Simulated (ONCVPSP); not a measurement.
# Pseudopotential generation for Pb: ONCV, LDA (Perdew-Zunger)

Task: generate the file, and judge it by its errors in other configurations, its logarithmic derivatives, its ghosts and its cutoff.

Program: ONCVPSP 4.0.1. Reference atom: LDA (Perdew-Zunger), scalar-relativistic, spherical and spin-unpolarised. All values are calculated.

## 1. The design

The settings as typed:

```json
{
 "element": "lead (Pb, Z = 82)",
 "type": "optimised norm-conserving Vanderbilt (ONCV)",
 "frozen core": "[Xe] 4f14",
 "valence charge": "14",
 "reference configuration": "5d10 6s2 6p2",
 "partial waves": "6s: rc 1.85 bohr, ncon 3, nbas 6, qcut 3.2 1/bohr, 2 projectors, debl 1.8 Ha; 6p: rc 2.55 bohr, ncon 4, nbas 7, qcut 3.5 1/bohr, 1 projector; 5d: rc 1.50 bohr, ncon 4, nbas 8, qcut 10.2 1/bohr, local",
 "local potential": "the d channel",
 "core correction": "Teter function, parameters optimised by the program"
}
```

An earlier all-electron run gives the scale for the radii.

All-electron outer shells of the reference configuration (LDA (Perdew-Zunger), scalar-relativistic, ld1.x):

```tsv
shell	level (eV)	outermost node (bohr)	outermost maximum (bohr)
4f	-133.26	–	0.35
5p	-85.96	0.49	0.88
5d	-21.29	0.52	1.07
6s	-12.32	1.01	1.95
6p	-3.71	1.18	2.63
```

## 2. Generating the potential

The input, Pb.dat:

```
# ATOM AND REFERENCE CONFIGURATION
# atsym  z   nc   nv     iexc    psfile
  Pb 82.00   12    3        3      upf
#
#   n    l    f
    1    0    2.00
    2    0    2.00
    2    1    6.00
    3    0    2.00
    3    1    6.00
    3    2   10.00
    4    0    2.00
    4    1    6.00
    4    2   10.00
    4    3   14.00
    5    0    2.00
    5    1    6.00
    5    2   10.00
    6    0    2.00
    6    1    2.00
#
# PSEUDOPOTENTIAL AND OPTIMIZATION
# lmax
    2
#
#   l,   rc,      ep,       ncon, nbas, qcut
    0    1.85    0.00    3    6    3.20
    1    2.55    0.00    4    7    3.50
    2    1.50    0.00    4    8   10.20
#
# LOCAL POTENTIAL
# lloc, lpopt,  rc(5),   dvloc0
    2    5    1.50    0.00
#
# VANDERBILT-KLEINMAN-BYLANDER PROJECTORs
# l, nproj, debl
    0    2    1.80
    1    1    3.10
    2    0    2.60
#
# MODEL CORE CHARGE
# icmod, fcfact, rcfact
    4    0.30    0.00
#
# LOG DERIVATIVE ANALYSIS
# epsh1, epsh2, depsh
   -2.00    5.00    0.02
#
# OUTPUT GRID
# rlmax, drl
    6.00    0.01
#
# TEST CONFIGURATIONS
# ncnf
    4
# nvcnf
#   n    l    f
    3
    5    2   10.00
    6    0    2.00
    6    1    1.00
#
    3
    5    2   10.00
    6    0    2.00
    6    1    0.00
#
    3
    5    2   10.00
    6    0    1.00
    6    1    0.00
#
    3
    5    2    9.00
    6    0    2.00
    6    1    3.00
#
```

On the command line:

```console
$ oncvpsp.x < Pb.dat > Pb.out
```

Output in Pb.out (without the consistency checks and plot data):

```text
ONCVPSP  (Optimized Norm-Conservinng Vanderbilt PSeudopotential)
scalar-relativistic version 4.0.1

#   n    l    f        energy (Ha)
    1    0    2.00    -3.2364885E+03
    2    0    2.00    -5.7892844E+02
    2    1    6.00    -4.9670031E+02
    3    0    2.00    -1.3895969E+02
    3    1    6.00    -1.1539005E+02
    3    2   10.00    -9.1331780E+01
    4    0    2.00    -3.1432777E+01
    4    1    6.00    -2.3707992E+01
    4    2   10.00    -1.4771326E+01
    4    3   14.00    -4.8971832E+00
    5    0    2.00    -5.3074417E+00
    5    1    6.00    -3.1588589E+00
    5    2   10.00    -7.8228232E-01
    6    0    2.00    -4.5289292E-01
    6    1    2.00    -1.3634936E-01

Reference configufation results
  iterations    22
  all-electron total energy (Ha)   -2.08707018D+04

Begin loop to  construct optimized pseudo wave functions
and semi-local pseudopoentials for all angular momenta

   Wellstate for l =  0  n =  7
     eigenvalue =   1.3471
     asymptotic potential =   1.8471
     half-point radius =  3.0039

Calculating optimized projector #   1

 for l=   0

    Fraction of norm inside rc  0.305223
    Optimizing pswf for qcut=   3.20 a_B^-1,  ecut=   5.11 Ha
    Residual kinetic energy error=  4.21D-03 Ha

    Energy error per electron        Cutoff
         Ha          eV             Ha
         0.01000     0.27211        4.34
         0.00100     0.02721       10.68
         0.00010     0.00272       23.53
         0.00001     0.00027       38.52

Calculating optimized projector #   2

 for l=   0

    Fraction of norm inside rc  0.199975
    Optimizing pswf for qcut=   3.20 a_B^-1,  ecut=   5.11 Ha
    Residual kinetic energy error=  3.59D-02 Ha

    Energy error per electron        Cutoff
         Ha          eV             Ha
         0.01000     0.27211        7.32
         0.00100     0.02721       23.48
         0.00010     0.00272       51.48
         0.00001     0.00027       99.78

Calculating optimized projector #   1

 for l=   1

    Fraction of norm inside rc  0.302539
    Optimizing pswf for qcut=   3.49 a_B^-1,  ecut=   6.10 Ha
    Residual kinetic energy error=  2.19D-04 Ha

    Energy error per electron        Cutoff
         Ha          eV             Ha
         0.01000     0.27211        1.59
         0.00100     0.02721        4.84
         0.00010     0.00272        8.63
         0.00001     0.00027       20.05

Calculating optimized projector #   1

 for l=   2

    Fraction of norm inside rc  0.709026
    Optimizing pswf for qcut=  10.19 a_B^-1,  ecut=  51.92 Ha
    Residual kinetic energy error=  3.42D-08 Ha

    Energy error per electron        Cutoff
         Ha          eV             Ha
         0.01000     0.27211       20.49
         0.00100     0.02721       25.90
         0.00010     0.00272       30.43
         0.00001     0.00027       34.01

Construct Vanderbilt / Kleinmman-Bylander projectors

B matrix Hermiticity error, ll=   0
   1   2    1.9490E-04

  Orthonormal projector coefficients  8.6200E+00  1.1333E+00

Model core correction analysis
  based on d2Exc/dn_idn_j

d2excae - all-electron derivatives

   -1.822585D-02   -8.747926D-03   -3.681653D-03
   -8.747648D-03   -2.039657D-02   -1.568152D-02
   -3.681327D-03   -1.568002D-02   -2.085387D-02

d2excps - pseudofunction derivatives with no core correction

   -2.979836D-02   -1.109889D-02   -4.384849D-03
   -1.109884D-02   -2.147116D-02   -1.620692D-02
   -4.384581D-03   -1.620548D-02   -2.106460D-02

rms 2nd derivative error    4.051317E-03

rmatch, rhocmatch    1.0727    8.5389

Coarse scan for minimum error
  matrix elements: rms 2nd-derivative errors (mHa)
  column index : amplitude prefactor to rhocmatch
  row index : scale prefactor to rmatch

         1.500  2.000  2.500  3.000  3.500  4.000  4.500  5.000  5.500  6.000

  1.0    3.501  3.367  3.246  3.136  3.034  2.939  2.851  2.769  2.691  2.617
  1.1    3.287  3.102  2.937  2.786  2.648  2.521  2.403  2.293  2.191  2.094
  1.2    3.038  2.796  2.580  2.386  2.209  2.048  1.899  1.762  1.634  1.516
  1.3    2.757  2.452  2.183  1.943  1.726  1.530  1.351  1.188  1.039  0.903
  1.4    2.448  2.077  1.753  1.465  1.208  0.977  0.769  0.584  0.423  0.299
  1.5    2.117  1.680  1.301  0.969  0.674  0.414  0.198  0.149  0.305  0.482
  1.6    1.778  1.284  0.870  0.532  0.319  0.359  0.553  0.768  0.976  1.172
  1.7    1.461  0.961  0.637  0.580  0.752  0.997  1.249  1.488  1.711  1.919
  1.8    1.235  0.893  0.902  1.133  1.426  1.720  1.997  2.254  2.491  2.708
  1.9    1.218  1.203  1.471  1.818  2.164  2.488  2.785  3.056  3.303  3.530

Nelder-Mead iteration
 converged in  11 steps
amplitude prefactor, scale prefactor
    4.9371    1.4933

Optimized Teter model core charge

d2excps - pseudofunction derivatives with core correction

   -1.818176D-02   -8.863243D-03   -3.784933D-03
   -8.862842D-03   -2.010444D-02   -1.575609D-02
   -3.785090D-03   -1.575512D-02   -2.090281D-02

rms 2nd derivative error    1.286177E-04

Pseudoatom total energy  -60.898265

Diagnostic tests using Vanderbilt-Kleinman-Bylander pseudopotentials
  1 or more projectors used as specified by nproj input data

   l    rcore       rmatch      e in        delta e   norm test  slope test

   0   1.8599165   1.9163876  -0.4528929   0.0000091   1.0000455   0.9995660
   0   1.8599165   1.9163876   1.3471071   0.0001915   1.0002666   1.0002666

   1   2.5537973   2.6313362  -0.1363494  -0.0000001   1.0000008   0.9997950

   2   1.5085653   1.5543687  -0.7822823  -0.0000074   0.9999975   1.0000168

 Testing for bound ghosts
   n   l    E NL Schr. Eq   E Basis Diag.   E Cutoff

       0                       -1.737698     36.01  WARNING - GHOST(-)
   1   0       -0.452884       -0.448795     36.01

       1                       -1.000291     23.43  WARNING - GHOST(-)
   2   1       -0.136349       -0.131764     23.43

 Testing for highly-localized positive-energy ghosts
       l    <radius>/rc     E Basis Diag.   E Cutoff

Test configuration 0

   n   l     f        eae           eps        diff
   1   0  2.0000-3236.48853917
   2   0  2.0000 -578.92844164
   2   1  6.0000 -496.70031220
   3   0  2.0000 -138.95969404
   3   1  6.0000 -115.39004793
   3   2 10.0000  -91.33177951
   4   0  2.0000  -31.43277750
   4   1  6.0000  -23.70799191
   4   2 10.0000  -14.77132565
   4   3 14.0000   -4.89718319
   5   0  2.0000   -5.30744169
   5   1  6.0000   -3.15885892
   5   2 10.0000   -0.78228232   -0.78228976   -7.44D-06
   6   0  2.0000   -0.45289292   -0.45288385    9.07D-06
   6   1  2.0000   -0.13634936   -0.13634946   -9.12D-08

    Total energies and differences
      AE_ref= -2.08707018D+04  AE_tst= -2.08707018D+04  dif=  0.00D+00
      PS_ref= -6.08982653D+01  PS_tst= -6.08982653D+01  dif= -3.55D-14
      PSP excitation error=  3.55D-14

Test configuration 1

   n   l     f        eae           eps        diff
   1   0  2.0000-3236.77572229
   2   0  2.0000 -579.21464547
   2   1  6.0000 -496.98660323
   3   0  2.0000 -139.24573262
   3   1  6.0000 -115.67609672
   3   2 10.0000  -91.61777698
   4   0  2.0000  -31.71873795
   4   1  6.0000  -23.99394411
   4   2 10.0000  -15.05724932
   4   3 14.0000   -5.18308306
   5   0  2.0000   -5.59313997
   5   1  6.0000   -3.44459510
   5   2 10.0000   -1.06665071   -1.06571603    9.35D-04
   6   0  2.0000   -0.71999536   -0.72012277   -1.27D-04
   6   1  1.0000   -0.37312840   -0.37324663   -1.18D-04

    Total energies and differences
      AE_ref= -2.08707018D+04  AE_tst= -2.08704507D+04  dif=  2.51D-01
      PS_ref= -6.08982653D+01  PS_tst= -6.06470118D+01  dif=  2.51D-01
      PSP excitation error= -1.61D-04

Test configuration 2

   n   l     f        eae           eps        diff
   1   0  2.0000-3237.11499274
   2   0  2.0000 -579.55193685
   2   1  6.0000 -497.32406204
   3   0  2.0000 -139.58260325
   3   1  6.0000 -116.01298497
   3   2 10.0000  -91.95457894
   4   0  2.0000  -32.05535157
   4   1  6.0000  -24.33052618
   4   2 10.0000  -15.39376024
   4   3 14.0000   -5.51951890
   5   0  2.0000   -5.92877314
   5   1  6.0000   -3.78005299
   5   2 10.0000   -1.39899472   -1.39601256    2.98D-03
   6   0  2.0000   -1.02446505   -1.02478686   -3.22D-04

    Total energies and differences
      AE_ref= -2.08707018D+04  AE_tst= -2.08699450D+04  dif=  7.57D-01
      PS_ref= -6.08982653D+01  PS_tst= -6.01408053D+01  dif=  7.57D-01
      PSP excitation error= -6.14D-04

Test configuration 3

psatom: WARNING lschvkbb convergence error n,l,iter=   2   1  30
ea(ii),et,emin,emax -5.412730E-01 -5.585252E-01 -5.585252E-01 -5.585252E-01
run_config: WARNING for fully non-local PS atom, stg. 1
 WARNING no output for configuration 4

Test configuration 4

psatom: WARNING lschvkbb convergence error n,l,iter=   2   1  37
ea(ii),et,emin,emax -1.620709E-01 -1.636319E-01 -1.636319E-01 -1.636319E-01
run_config: WARNING for fully non-local PS atom, stg. 1
 WARNING no output for configuration 5
```

Run time: 3.9 s. Hardware: 1 thread, shared host.

Partial waves on a coarse radial grid (AE all-electron, PS pseudo):

| r (bohr) | 6s AE | 6s PS |
| --- | --- | --- |
| 0.128 | -0.1730 | 0.0022 |
| 0.255 | 0.1984 | 0.0102 |
| 0.382 | 0.1403 | 0.0284 |
| 0.510 | -0.1849 | 0.0593 |
| 0.638 | -0.3664 | 0.1032 |
| 0.765 | -0.3448 | 0.1589 |
| 0.893 | -0.1921 | 0.2260 |
| 1.020 | 0.0114 | 0.3023 |
| 1.148 | 0.2165 | 0.3873 |
| 1.275 | 0.3932 | 0.4763 |
| 1.402 | 0.5333 | 0.5640 |
| 1.530 | 0.6364 | 0.6434 |
| 1.658 | 0.7051 | 0.7054 |
| 1.785 | 0.7445 | 0.7444 |
| 1.912 | 0.7606 | 0.7606 |
| 2.040 | 0.7587 | 0.7587 |
| 2.168 | 0.7431 | 0.7431 |
| 2.295 | 0.7177 | 0.7177 |
| 2.422 | 0.6856 | 0.6855 |
| 2.550 | 0.6487 | 0.6486 |
| 2.678 | 0.6092 | 0.6091 |
| 2.805 | 0.5688 | 0.5688 |
| 2.932 | 0.5284 | 0.5284 |
| 3.060 | 0.4884 | 0.4884 |
| 3.188 | 0.4497 | 0.4497 |
| 3.315 | 0.4129 | 0.4129 |

Densities times 4π (e/bohr³); a dash where the program caps the true core:

| r (bohr) | pseudo valence | true core | model core |
| --- | --- | --- | --- |
| 0.128 | 0.04594 | – | 41.31 |
| 0.382 | 2.378 | – | 35.19 |
| 0.638 | 8.339 | – | 25.33 |
| 0.893 | 10.38 | 20.05 | 15.28 |
| 1.148 | 7.375 | 5.871 | 7.564 |
| 1.402 | 4.077 | 1.547 | 2.982 |
| 1.658 | 2.16 | 0.3792 | 0.8674 |
| 1.912 | 1.199 | 0.09165 | 0.1657 |
| 2.168 | 0.6974 | 0.02182 | 0.01339 |
| 2.422 | 0.4261 | 0.005264 | 2.517e-05 |
| 2.678 | 0.2687 | 0.001263 | 0.0008894 |
| 2.932 | 0.1749 | 0.0003089 | 0.0002877 |
| 3.188 | 0.1161 | 7.52e-05 | 5.524e-07 |

## 3. Transferability, from the output's test configurations

2 tests gave no usable energy difference (5d10 6s1 6p0; 5d9 6s2 6p3).

Energies count from the reference configuration 5d10 6s2 6p2; the error is all-electron less pseudo.

```csv
valence configuration,charge,ΔE all-electron (eV),error AE − PS (meV)
5d10 6s2 6p1,+1,6.833,-4.4
5d10 6s2 6p0,+2,20.595,-17
```

## 4. Does it scatter like the atom?

Taken from the files of the generation run. The phase is arctan(r·R′/R) of the radial function R, unwrapped, with energies in Ha. A pole is an energy at which the radial function vanishes at the test radius. The pseudo phase is shifted by a multiple of π to meet the all-electron one at the reference energy. Levels narrower than the energy grid can be missing from the poles. The last column is the largest difference on the grid between −0.5 and +0.5 Ha.

| channel | radius (bohr) | reference (Ha) | poles AE | poles PS | window around the reference with phases within 0.05 rad (Ha) | largest difference near zero (rad) |
| --- | --- | --- | --- | --- | --- | --- |
| s | 1.88 | -0.45 | 2.51 | -1.74, 2.50 | -1.6 to 4.5 | 0.000 |
| p | 2.58 | -0.14 | 1.11 | -0.99, 1.10, 4.80 | -0.8 to 2.1 | 0.004 |
| d | 1.53 | -0.78 | 0.72 | 0.70 | below 3.1 | 0.002 |

Phases (rad) along the scan:

| E (Ha) | p AE | p PS | s AE | s PS |
| --- | --- | --- | --- | --- |
| -1.98 | 1.295 | 4.428 | 1.011 | 4.124 |
| -1.62 | 1.244 | 4.373 | 0.849 | 0.883 |
| -1.26 | 1.159 | 4.272 | 0.559 | 0.564 |
| -0.90 | 0.988 | 1.057 | 0.051 | 0.051 |
| -0.54 | 0.508 | 0.522 | -0.550 | -0.550 |
| -0.18 | -0.633 | -0.633 | -0.951 | -0.951 |
| 0.18 | -1.218 | -1.217 | -1.171 | -1.171 |
| 0.54 | -1.422 | -1.421 | -1.300 | -1.300 |
| 0.90 | -1.526 | -1.528 | -1.384 | -1.384 |
| 1.26 | -1.600 | -1.604 | -1.444 | -1.444 |
| 1.62 | -1.666 | -1.679 | -1.489 | -1.489 |
| 1.98 | -1.746 | -1.781 | -1.526 | -1.526 |
| 2.34 | -1.875 | -2.007 | -1.557 | -1.558 |
| 2.70 | -2.205 | -3.042 | -1.585 | -1.587 |
| 3.06 | -3.406 | -4.242 | -1.612 | -1.615 |
| 3.42 | -4.235 | -4.492 | -1.639 | -1.644 |
| 3.78 | -4.456 | -4.589 | -1.667 | -1.677 |
| 4.14 | -4.551 | -4.644 | -1.698 | -1.719 |
| 4.50 | -4.606 | -4.684 | -1.735 | -1.779 |
| 4.86 | -4.643 | -4.717 | -1.782 | -1.887 |

## 5. Convergence and ghost test

Read off the output, the cutoffs (Ha) at which the residual kinetic energy of the hardest occupied pseudo-wave falls to 1 and 0.1 mHa per electron: 26 Ha and 30 Ha.

The program's own ghost test: GHOST(-) flagged for s at -47.3 eV, p at -27.2 eV; no localised positive-energy state flagged.

Cutoff (Ha) at which the first wave of each channel reaches a given error (Ha per electron):

| error | s | p | d |
| --- | --- | --- | --- |
| 1.0e-02 | 4.3 | 1.6 | 20.5 |
| 3.2e-03 | 5.6 | 3.7 | 23.3 |
| 1.0e-03 | 10.7 | 4.8 | 25.9 |
| 3.2e-04 | 20.0 | 5.8 | 28.4 |
| 1.0e-04 | 23.5 | 8.6 | 30.4 |
| 3.2e-05 | 27.7 | 16.9 | 32.4 |
| 1.0e-05 | 38.5 | 20.1 | 34.0 |

## 6. Summary of results

```
                                                quantity                                         value
  cutoffs for 1 and 0.1 mHa per electron, occupied waves                               26 Ha and 30 Ha
                                            bound ghosts                s at -47.29 eV, p at -27.22 eV
                                          GHOST(+) flags                            none at low energy
                            largest test error (AE − PS)  -17 meV, for 5d10 6s2 6p0 (2 tests unsolved)
largest phase difference near zero energy, channels read                                     0.004 rad
 rms error of d²Exc/dn², without and with the model core                             4.05 and 0.13 mHa
```

What this shows: A bound ghost (s, p) makes it unfit for use: electrons can fall into a state that the atom doesn't have. The worst unpolarised test, 5d10 6s2 6p0, is off by 17 meV on 20.6 eV; by total energies transferability rates as good where solved. Atomic tests can pass in spite of a ghost, since they solve only for the levels asked. Of the tests 2 gave no usable energy difference, which is a warning in itself. By its cutoff, 26 Ha for the looser tolerance, it is of middling hardness. At the looser tolerance the 5d wave is the slowest; 6s needs 11 Ha. Near zero energy the phases of the channels with partial waves agree within 0.004 rad. These are tests on the free atom; a crystal test is still owed.
